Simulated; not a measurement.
# SiTe2: the cost of one run

Computed with an electronic-structure code (DFT PBE+D3(BJ), scalar-relativistic, plane waves, PAW, unless a step's input says otherwise).

### Step 1. The system as given

Symmetry: P-3m1, No. 164, trigonal system. The conventional cell has a = 3.416 Å, b = 3.416 Å, c = 22.897 Å, α = 90.00°, β = 90.00°, γ = 120.00°. Around Si (site symmetry -3m) lie 6 Te at 2.45 Å. Around Te (site symmetry 3m) lie 3 Si at 2.45 Å.

Coordinates:

```cif
data_structure
_symmetry_space_group_name_H-M 'P 1'
_symmetry_Int_Tables_number 1
_cell_length_a 3.4157
_cell_length_b 3.4157
_cell_length_c 22.8971
_cell_angle_alpha 90.000
_cell_angle_beta 90.000
_cell_angle_gamma 120.000
_cell_volume 231.35
loop_
_atom_site_label
_atom_site_type_symbol
_atom_site_fract_x
_atom_site_fract_y
_atom_site_fract_z
_atom_site_occupancy
Si1 Si 0.00000 0.00000 0.50000 1
Te1 Te 0.33333 0.66667 0.56326 1
Te2 Te 0.66667 0.33333 0.43674 1
```

Free-standing sheet.

### Step 2. Relaxing the sheet and its cell in the plane

input.yaml

```yaml
crystal:
  lattice:
    - [3.41570256, 0.0, 0.0]
    - [-1.70785128, 2.95808519, 0.0]
    - [0.0, 0.0, 22.8970659863]
  atoms:
    - { symbol: Si, position: [0.0, 0.0, 0.5] }
    - { symbol: Te, position: [0.33333333, 0.66666667, 0.5632628213] }
    - { symbol: Te, position: [0.66666667, 0.33333333, 0.4367371787] }
basis:
  ecutwfc: 420.0
  fft_grid_basis: typed
kpoints:
  mp_grid: { grid: [12, 12, 1] }
hamiltonian:
  xc: pbe
  dispersion: d3bj
  pseudopotentials: { kind: paw }
scf:
  occupations: { method: gaussian, width: 0.05 }
output:
  forces: true
  eigenvalues: true
  stress: true
efield:
  axis: 3
  dipole_correction: true
  ramp_width: 0.04
relax:
  adjacent_minimum: "off"
  f_tol: 0.02
  max_steps: 60
  cell: { fix: [c, alpha, beta], stress_tol: 0.05 }
```

Launch:

```sh
dft run input.yaml --threads 1 --pin off --max-ram 2211MiB --backend cpu --events-out ev --progress --plain --runs-dir out
```

What time and memory should one allow on 1 thread of Arm Neoverse V1, shared host?

About 78 s, with a peak of 0.47 GiB.
